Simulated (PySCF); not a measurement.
# CH₅GeN₂OSi radical: open-shell or spin-flip excitations

What do calculations give for the open-shell or spin-flip excitations of CH₅GeN₂OSi radical (`N#[C][GeH][O][SiH2]N`)?

Computed with PySCF 2.14.0 and routines of our own; the level stands in each step. Atoms count from 0.

## 1. The system as given

11 atoms, charge 0, multiplicity 2; geometry from: GFN2-xTB.

## 2. Open-shell or spin-flip excitations: unrestricted TDA CAM-B3LYP/def2-SVPD

The job: settings as JSON, then the geometry in Å.

```
{"job": {"kind": "uabs", "xc": "CAM-B3LYP", "basis": "def2-SVPD", "nstates": 10, "tda": true}, "charge": 0, "multiplicity": 2}
N      2.058159     2.197469     0.810586
C      2.057894     1.219116     0.214467
Ge     1.945178    -0.454723    -0.881758
O      0.402577    -1.064885    -0.318077
Si    -1.200277    -0.859740    -0.095485
N     -1.516196     0.829359    -0.081633
H      2.872989    -1.440949    -0.010396
H     -1.413475    -1.611263     1.145381
H     -1.895292    -1.411228    -1.256592
H     -2.453844     1.155175     0.082650
H     -0.852290     1.444340     0.364894
```

Method: unrestricted TDA CAM-B3LYP/def2-SVPD, vertical, gas phase, core orbitals frozen in the response.

Started as:

```
OMP_NUM_THREADS=1 python excited_run.py task.json out
```

The driver reads the jobs from task.json and runs them one after another.

Output:

```text
coarse grid: 46792 points
cycle   1  E = -2591.6907129636  dE = -4.222e-02  |g| = 6.982e-01  |ddm| = 3.193e+00
cycle   2  E = -2591.3542220633  dE =  3.365e-01  |g| = 1.167e+00  |ddm| = 2.188e+00
cycle   3  E = -2591.8816372831  dE = -5.274e-01  |g| = 1.195e-01  |ddm| = 1.253e+00
cycle   4  E = -2591.8868277111  dE = -5.190e-03  |g| = 5.153e-02  |ddm| = 1.975e-01
cycle   5  E = -2591.8879100340  dE = -1.082e-03  |g| = 1.000e-02  |ddm| = 9.307e-02
cycle   6  E = -2591.8879751522  dE = -6.512e-05  |g| = 5.332e-03  |ddm| = 2.432e-02
cycle   7  E = -2591.8879920989  dE = -1.695e-05  |g| = 2.715e-03  |ddm| = 1.335e-02
cycle   8  E = -2591.8879973543  dE = -5.255e-06  |g| = 1.178e-03  |ddm| = 5.911e-03
final grid: 96224 points
cycle   9  E = -2591.8879734821  dE = -2.168e-07  |g| = 1.598e-03  |ddm| = 3.375e-03
cycle  10  E = -2591.8879717747  dE =  1.707e-06  |g| = 2.729e-03  |ddm| = 3.917e-03
cycle  11  E = -2591.8879747378  dE = -2.963e-06  |g| = 2.396e-04  |ddm| = 2.409e-03
cycle  12  E = -2591.8879747817  dE = -4.395e-08  |g| = 1.269e-04  |ddm| = 3.941e-04
cycle  13  E = -2591.8879748271  dE = -4.534e-08  |g| = 8.236e-05  |ddm| = 6.278e-04
cycle  14  E = -2591.8879748324  dE = -5.390e-09  |g| = 1.891e-05  |ddm| = 1.918e-04
cycle  15  E = -2591.8879748334  dE = -9.727e-10  |g| = 1.298e-05  |ddm| = 6.550e-05
converged SCF energy = -2591.8879748334

Static polarisability (au): isotropic 83.017, principal 69.712 86.975 92.366

<S^2> of the reference = 0.7549 (exact 0.7500)

Excitations
state   eV       nm        f      <S^2>   main configurations
  1   3.1817    389.7   0.01331   0.773   Hb->Lb 0.96
  2   3.4993    354.3   0.00595   0.783   H-2b->Lb 0.62, H-1b->Lb 0.28
  3   4.0145    308.8   0.05130   0.785   H-1b->Lb 0.58, H-2b->Lb 0.26
  4   4.3264    286.6   0.00980   0.818   H-3b->Lb 0.86
  5   4.7422    261.4   0.01351   0.922   H-4b->Lb 0.86
  6   5.0770    244.2   0.00254   0.856   H-5b->Lb 0.53, H-6b->Lb 0.16, H-8b->Lb 0.11
  7   5.1924    238.8   0.05151   0.794   Ha->La 0.69, H-1a->La 0.16
  8   5.5531    223.3   0.01196   0.889   H-6b->Lb 0.63, H-5b->Lb 0.22
  9   6.0929    203.5   0.10059   1.024   Ha->L+1a 0.45, Ha->L+2a 0.18, H-1a->L+1a 0.10
 10   6.2336    198.9   0.01199   2.365   H-4a->La 0.15, H-3b->L+1b 0.14
```

Run time: 52 s. Hardware: 1 thread of AMD EPYC 7R43, shared host.

From this job:

| quantity | value |
| --- | --- |
| ⟨S²⟩ | 0.755 |

Löwdin spin populations:

| atom | value (e) |
| --- | --- |
| N0 | 0.03 |
| C1 | 0.08 |
| Ge2 | 0.56 |
| O3 | 0.17 |
| Si4 | 0.00 |
| N5 | 0.00 |
| H6 | 0.15 |
| H7 | 0.01 |
| H8 | 0.00 |
| H9 | 0.00 |
| H10 | 0.00 |

With diffuse functions Löwdin's scheme smears the spin, so small populations can have the wrong sign.

## 3. Open-shell or spin-flip excitations: unrestricted TDDFT wB97X/def2-SVPD

Settings changed since step 2:

```diff
@@ -1,2 +1,2 @@
-{"job": {"kind": "uabs", "xc": "CAM-B3LYP", "basis": "def2-SVPD", "nstates": 10, "tda": true}, "charge": 0, "multiplicity": 2}
+{"job": {"kind": "uabs", "xc": "wB97X", "basis": "def2-SVPD", "nstates": 25, "tda": false, "scf": {"guess": "atom", "fallback": true}, "grid": 4}, "charge": 0, "multiplicity": 2}
 N      2.058159     2.197469     0.810586
```

Level: unrestricted TDDFT wB97X/def2-SVPD, vertical, gas phase, core orbitals frozen in the response.

Output:

```text
final grid: 250264 points
cycle   1  E = -2591.4553315100  dE =  1.355e+00  |g| = 9.292e-01  |ddm| = 3.231e+00
cycle   2  E = -2591.2401153465  dE =  2.152e-01  |g| = 1.204e+00  |ddm| = 2.458e+00
cycle   3  E = -2591.8184765252  dE = -5.784e-01  |g| = 1.414e-01  |ddm| = 1.346e+00
cycle   4  E = -2591.8269601031  dE = -8.484e-03  |g| = 5.236e-02  |ddm| = 2.153e-01
cycle   5  E = -2591.8284384638  dE = -1.478e-03  |g| = 1.229e-02  |ddm| = 1.341e-01
cycle   6  E = -2591.8285713706  dE = -1.329e-04  |g| = 3.928e-03  |ddm| = 3.820e-02
cycle   7  E = -2591.8285971926  dE = -2.582e-05  |g| = 2.453e-03  |ddm| = 2.320e-02
cycle   8  E = -2591.8286020401  dE = -4.847e-06  |g| = 1.157e-03  |ddm| = 5.822e-03
cycle   9  E = -2591.8286038318  dE = -1.792e-06  |g| = 3.079e-04  |ddm| = 4.188e-03
cycle  10  E = -2591.8286041101  dE = -2.783e-07  |g| = 1.392e-04  |ddm| = 1.437e-03
cycle  11  E = -2591.8286041609  dE = -5.076e-08  |g| = 7.436e-05  |ddm| = 6.569e-04
cycle  12  E = -2591.8286041692  dE = -8.347e-09  |g| = 3.520e-05  |ddm| = 2.596e-04
cycle  13  E = -2591.8286041710  dE = -1.736e-09  |g| = 1.291e-05  |ddm| = 1.084e-04
cycle  14  E = -2591.8286041712  dE = -2.851e-10  |g| = 6.566e-06  |ddm| = 5.269e-05
converged SCF energy = -2591.8286041712

Static polarisability (au): isotropic 82.967, principal 69.953 86.903 92.045

<S^2> of the reference = 0.7546 (exact 0.7500)

Excitations
state   eV       nm        f      <S^2>   main configurations
  1   3.3502    370.1   0.00629   0.784   H-2b->Lb 0.56, H-1b->Lb 0.27
  2   3.6264    341.9   0.01957   0.779   Hb->Lb 0.87, H-2b->Lb 0.11
  3   4.0519    306.0   0.03535   0.791   H-1b->Lb 0.57, H-2b->Lb 0.21, H-7b->Lb 0.08
  4   4.3483    285.1   0.00777   0.828   H-3b->Lb 0.81
  5   4.8384    256.3   0.01115   1.084   H-4b->Lb 0.76
  6   5.1357    241.4   0.00130   0.892   H-5b->Lb 0.45, H-6b->Lb 0.15, H-8b->Lb 0.11, Ha->La 0.09
  7   5.2441    236.4   0.04922   0.794   Ha->La 0.73, H-1a->La 0.09
  8   5.7409    216.0   0.01145   0.920   H-6b->Lb 0.58, H-5b->Lb 0.22
  9   5.9819    207.3   0.01465   2.384   H-3b->L+1b 0.14, H-4a->La 0.10
 10   6.1811    200.6   0.09851   0.959   Ha->L+2a 0.37, Ha->L+1a 0.34
 11   6.6446    186.6   0.00213   2.497   H-1a->L+3a 0.17, Hb->L+4b 0.16, H-1a->La 0.10
 12   6.6632    186.1   0.00402   1.069   H-7b->Lb 0.65, H-1b->Lb 0.09
 13   6.7359    184.1   0.02386   1.316   Ha->L+1a 0.27, Ha->L+2a 0.22
 14   6.7698    183.1   0.00661   2.293   H-4b->L+1b 0.10, H-5a->La 0.08
 15   6.9098    179.4   0.01152   1.219   H-1a->La 0.22, Hb->L+4b 0.16, Hb->L+2b 0.10
 16   6.9553    178.3   0.00635   1.282   H-8b->Lb 0.29, H-9b->Lb 0.18, H-1a->La 0.08
 17   6.9646    178.0   0.00246   2.121   Hb->L+1b 0.25, H-1a->L+3a 0.14
 18   7.0031    177.0   0.02158   1.948   Hb->L+1b 0.09
 19   7.0947    174.8   0.04140   0.887   Hb->L+2b 0.16, Hb->L+1b 0.13, H-1a->L+3a 0.09
 20   7.1505    173.4   0.00157   2.456   H-2b->L+1b 0.21, H-3a->La 0.14
 21   7.3847    167.9   0.00212   0.859   H-4b->L+1b 0.13, H-2a->La 0.13, H-5a->La 0.13
 22   7.5481    164.3   0.02862   1.284   Ha->L+4a 0.29, Ha->L+6a 0.09
 23   7.6837    161.4   0.00471   1.775   H-9b->Lb 0.10, H-4a->L+1a 0.08, H-8b->Lb 0.08
 24   7.7310    160.4   0.00325   1.481   H-9b->Lb 0.26, H-8b->Lb 0.20
 25   7.7674    159.6   0.00193   0.984   H-2b->L+1b 0.33, H-2a->La 0.16, H-3a->La 0.10
```

Run time: 2.1 min. Hardware: 1 thread of AMD EPYC 7R43, shared host.

In short:

| quantity | value |
| --- | --- |
| ⟨S²⟩ | 0.755 |

## 4. Open-shell or spin-flip excitations: unrestricted TDDFT B97-2/6-31G

Settings changed since step 3:

```diff
@@ -1,2 +1,2 @@
-{"job": {"kind": "uabs", "xc": "wB97X", "basis": "def2-SVPD", "nstates": 25, "tda": false, "scf": {"guess": "atom", "fallback": true}, "grid": 4}, "charge": 0, "multiplicity": 2}
+{"job": {"kind": "uabs", "xc": "B97-2", "basis": "6-31G", "nstates": 25, "tda": false, "scf": {"conv": 1e-08, "fallback": true}}, "charge": 0, "multiplicity": 2}
 N      2.058159     2.197469     0.810586
```

Method: unrestricted TDDFT B97-2/6-31G, vertical, gas phase, core orbitals frozen in the response.

Output:

```text
final grid: 96224 points
cycle   1  E = -2592.1326169418  dE =  1.635e-01  |g| = 6.631e-01  |ddm| = 2.452e+00
cycle   2  E = -2591.1815252303  dE =  9.511e-01  |g| = 1.544e+00  |ddm| = 1.864e+00
cycle   3  E = -2592.3100429974  dE = -1.129e+00  |g| = 1.886e-01  |ddm| = 1.507e+00
cycle   4  E = -2592.3248803974  dE = -1.484e-02  |g| = 9.580e-02  |ddm| = 2.792e-01
cycle   5  E = -2592.3285422854  dE = -3.662e-03  |g| = 3.150e-02  |ddm| = 9.581e-02
cycle   6  E = -2592.3288755759  dE = -3.333e-04  |g| = 1.714e-02  |ddm| = 3.231e-02
cycle   7  E = -2592.3290095858  dE = -1.340e-04  |g| = 2.694e-03  |ddm| = 1.411e-02
cycle   8  E = -2592.3290140741  dE = -4.488e-06  |g| = 7.243e-04  |ddm| = 4.143e-03
cycle   9  E = -2592.3290145668  dE = -4.926e-07  |g| = 2.507e-04  |ddm| = 1.614e-03
cycle  10  E = -2592.3290146194  dE = -5.265e-08  |g| = 9.936e-05  |ddm| = 4.595e-04
cycle  11  E = -2592.3290146275  dE = -8.071e-09  |g| = 5.115e-05  |ddm| = 1.660e-04
converged SCF energy = -2592.3290146275

Static polarisability (au): isotropic 69.885, principal 53.842 73.248 82.565

<S^2> of the reference = 0.7526 (exact 0.7500)

Excitations
state   eV       nm        f      <S^2>   main configurations
  1   1.7648    702.5   0.00519   0.760   Hb->Lb 1.00
  2   2.8058    441.9   0.00333   0.765   H-1b->Lb 0.77, H-2b->Lb 0.19
  3   3.3706    367.8   0.06961   0.765   H-2b->Lb 0.78, H-1b->Lb 0.19
  4   3.7524    330.4   0.00275   0.777   H-3b->Lb 0.97
  5   4.1509    298.7   0.00661   0.799   H-4b->Lb 0.83, H-5b->Lb 0.13
  6   4.3664    284.0   0.01398   0.798   H-5b->Lb 0.82, H-4b->Lb 0.12
  7   4.8370    256.3   0.00452   0.788   H-6b->Lb 0.87
  8   5.0243    246.8   0.05063   0.791   Ha->La 0.62, H-1a->La 0.28
  9   5.4837    226.1   0.00100   2.049   H-1a->La 0.63, Ha->La 0.31
 10   5.5883    221.9   0.00448   0.790   H-7b->Lb 0.94
 11   5.6536    219.3   0.00283   1.421   Hb->L+1b 0.95
 12   6.0011    206.6   0.01040   2.390   H-3b->L+1b 0.13, H-4a->La 0.10
 13   6.0609    204.6   0.01300   0.813   H-8b->Lb 0.78
 14   6.2580    198.1   0.05329   1.195   Ha->L+1a 0.55, H-1a->L+1a 0.12, H-8b->Lb 0.09
 15   6.3455    195.4   0.00522   2.600   Hb->L+3b 0.32, Ha->L+2a 0.31, H-1a->L+2a 0.12
 16   6.5199    190.2   0.00053   2.698   H-2a->La 0.36, H-1b->L+1b 0.27, H-2b->L+1b 0.12
 17   6.6181    187.3   0.01993   1.375   H-1a->L+1a 0.56, Ha->L+1a 0.20, Hb->L+3b 0.12
 18   6.7275    184.3   0.01457   1.426   Ha->L+2a 0.42, Hb->L+2b 0.18, Hb->L+3b 0.13
 19   6.7845    182.7   0.00423   1.480   H-9b->Lb 0.49, H-2b->L+1b 0.11
 20   6.8217    181.7   0.01193   1.379   H-9b->Lb 0.37, H-1a->L+2a 0.20, H-2b->L+1b 0.12
 21   6.8789    180.2   0.01623   1.739   H-1a->L+2a 0.16, Ha->L+3a 0.14, H-2b->L+1b 0.12
 22   6.9655    178.0   0.00482   1.230   Hb->L+2b 0.35, Hb->L+3b 0.21, H-2a->La 0.15, H-1b->L+1b 0.11
 23   6.9817    177.6   0.00119   0.963   H-1b->L+1b 0.32, H-2a->La 0.31, Hb->L+2b 0.16, Hb->L+3b 0.09
 24   7.1025    174.6   0.01141   2.009   H-1a->L+2a 0.18, H-4a->La 0.10, H-2b->L+1b 0.08
 25   7.1703    172.9   0.00089   2.150   H-2b->L+1b 0.20, H-5a->La 0.15, H-4b->L+1b 0.10
```

Run time: 27 s. Hardware: 1 thread of AMD EPYC 7R43, shared host.

From this job:

| quantity | value |
| --- | --- |
| ⟨S²⟩ | 0.753 |

## 5. Open-shell or spin-flip excitations: unrestricted TDA TPSSh/def2-SVPD

The job: settings as JSON, then the geometry in Å.

```
{"job": {"kind": "uabs", "xc": "TPSSh", "basis": "def2-SVPD", "nstates": 2, "tda": true, "scf": {"max_cycle": 68}}, "charge": 0, "multiplicity": 2}
N      2.675607     2.856710     1.053762
C      2.675331     1.839223     0.433798
Ge     2.528731    -0.591140    -1.146285
O      0.523350    -1.384351    -0.413500
Si    -1.560360    -1.117662    -0.124130
N     -1.971055     1.078167    -0.106123
H      3.734886    -1.873234    -0.013515
H     -1.837518    -2.094642     1.488995
H     -2.463880    -1.834596    -1.633570
H     -3.189997     1.501728     0.107445
H     -1.107977     1.877642     0.474362
```

Level: unrestricted TDA TPSSh/def2-SVPD, vertical, gas phase, core orbitals frozen in the response.

Output:

```text
final grid: 96224 points
cycle   1  E = -2591.0038289511  dE = -9.610e-01  |g| = 8.890e-01  |ddm| = 2.327e+00
cycle   2  E = -2582.1478202368  dE =  8.856e+00  |g| = 2.937e+00  |ddm| = 4.043e+00
cycle   3  E = -2591.2464650163  dE = -9.099e+00  |g| = 5.012e-01  |ddm| = 3.633e+00
cycle   4  E = -2591.2832932124  dE = -3.683e-02  |g| = 5.473e-01  |ddm| = 9.801e-01
cycle   5  E = -2591.1424948541  dE =  1.408e-01  |g| = 5.474e-01  |ddm| = 1.154e+00
cycle   6  E = -2591.3232415426  dE = -1.807e-01  |g| = 4.610e-01  |ddm| = 1.085e+00
cycle   7  E = -2591.4221357931  dE = -9.889e-02  |g| = 1.415e-01  |ddm| = 3.059e-01
cycle   8  E = -2591.4199738773  dE =  2.162e-03  |g| = 1.655e-01  |ddm| = 2.113e-01
cycle   9  E = -2591.4317067427  dE = -1.173e-02  |g| = 8.278e-02  |ddm| = 1.325e-01
cycle  10  E = -2591.4333787958  dE = -1.672e-03  |g| = 6.492e-02  |ddm| = 5.485e-02
cycle  11  E = -2591.4354012074  dE = -2.022e-03  |g| = 2.260e-02  |ddm| = 4.379e-02
cycle  12  E = -2591.4357445539  dE = -3.433e-04  |g| = 4.229e-03  |ddm| = 4.040e-02
cycle  13  E = -2591.4357620665  dE = -1.751e-05  |g| = 3.394e-03  |ddm| = 1.396e-02
cycle  14  E = -2591.4357781400  dE = -1.607e-05  |g| = 2.228e-03  |ddm| = 1.655e-02
cycle  15  E = -2591.4357819062  dE = -3.766e-06  |g| = 1.603e-03  |ddm| = 4.547e-03
cycle  16  E = -2591.4357839318  dE = -2.026e-06  |g| = 1.191e-03  |ddm| = 3.310e-03
cycle  17  E = -2591.4357879714  dE = -4.040e-06  |g| = 4.421e-04  |ddm| = 1.060e-02
cycle  18  E = -2591.4357893550  dE = -1.384e-06  |g| = 4.112e-04  |ddm| = 7.608e-03
cycle  19  E = -2591.4357895296  dE = -1.746e-07  |g| = 3.264e-04  |ddm| = 1.143e-03
cycle  20  E = -2591.4357897526  dE = -2.230e-07  |g| = 5.473e-04  |ddm| = 2.508e-03
cycle  21  E = -2591.4357900623  dE = -3.096e-07  |g| = 1.233e-04  |ddm| = 3.507e-03
cycle  22  E = -2591.4357901033  dE = -4.102e-08  |g| = 1.076e-04  |ddm| = 1.210e-03
cycle  23  E = -2591.4357901194  dE = -1.608e-08  |g| = 7.314e-05  |ddm| = 3.537e-04
cycle  24  E = -2591.4357901236  dE = -4.217e-09  |g| = 8.262e-05  |ddm| = 1.930e-04
cycle  25  E = -2591.4357901289  dE = -5.272e-09  |g| = 3.706e-05  |ddm| = 6.163e-04
cycle  26  E = -2591.4357901303  dE = -1.452e-09  |g| = 2.791e-05  |ddm| = 9.193e-05
cycle  27  E = -2591.4357901315  dE = -1.193e-09  |g| = 1.128e-05  |ddm| = 1.184e-04
cycle  28  E = -2591.4357901316  dE = -6.503e-11  |g| = 1.144e-05  |ddm| = 4.911e-05
converged SCF energy = -2591.4357901316

Static polarisability (au): isotropic 205.878, principal 109.599 211.131 296.902

<S^2> of the reference = 0.7890 (exact 0.7500)

Excitations
state   eV       nm        f      <S^2>   main configurations
  1   0.2011   6165.3   0.00126   0.810   Hb->Lb 0.99
  2   0.8488   1460.7   0.00532   0.809   H-1b->Lb 0.34, H-5b->Lb 0.23, H-2b->Lb 0.21, H-4b->Lb 0.13
```

Wall time 95 s (1 thread of AMD EPYC 7R43, shared host).

A normal end doesn't make this result sound: one atom of the first bond was moved so that the bond is 0.8 times as long; all coordinates were scaled by 1.3.

## 6. What came out

| quantity | value |
| --- | --- |
| lowest and brightest state of nearly pure spin, of 10 (step 2, unrestricted TDA CAM-B3LYP/def2-SVPD) | 3.18 eV; 5.19 eV, f = 0.052 |
| lowest and brightest state of nearly pure spin, of 25 (step 3, unrestricted TDDFT wB97X/def2-SVPD) | 3.35 eV; 5.24 eV, f = 0.049 |
| lowest and brightest state of nearly pure spin, of 25 (step 4, unrestricted TDDFT B97-2/6-31G) | 1.76 eV; 3.37 eV, f = 0.070 |
| runs | 0 failed, 1 ended on unsound input |

**Reading.** States whose ⟨S²⟩ lies well above the reference's are mixtures of spin states, an artefact of the unrestricted response, and are left out of the summary. The lowest state of nearly pure spin runs from 1.76 to 3.35 eV over the runs.
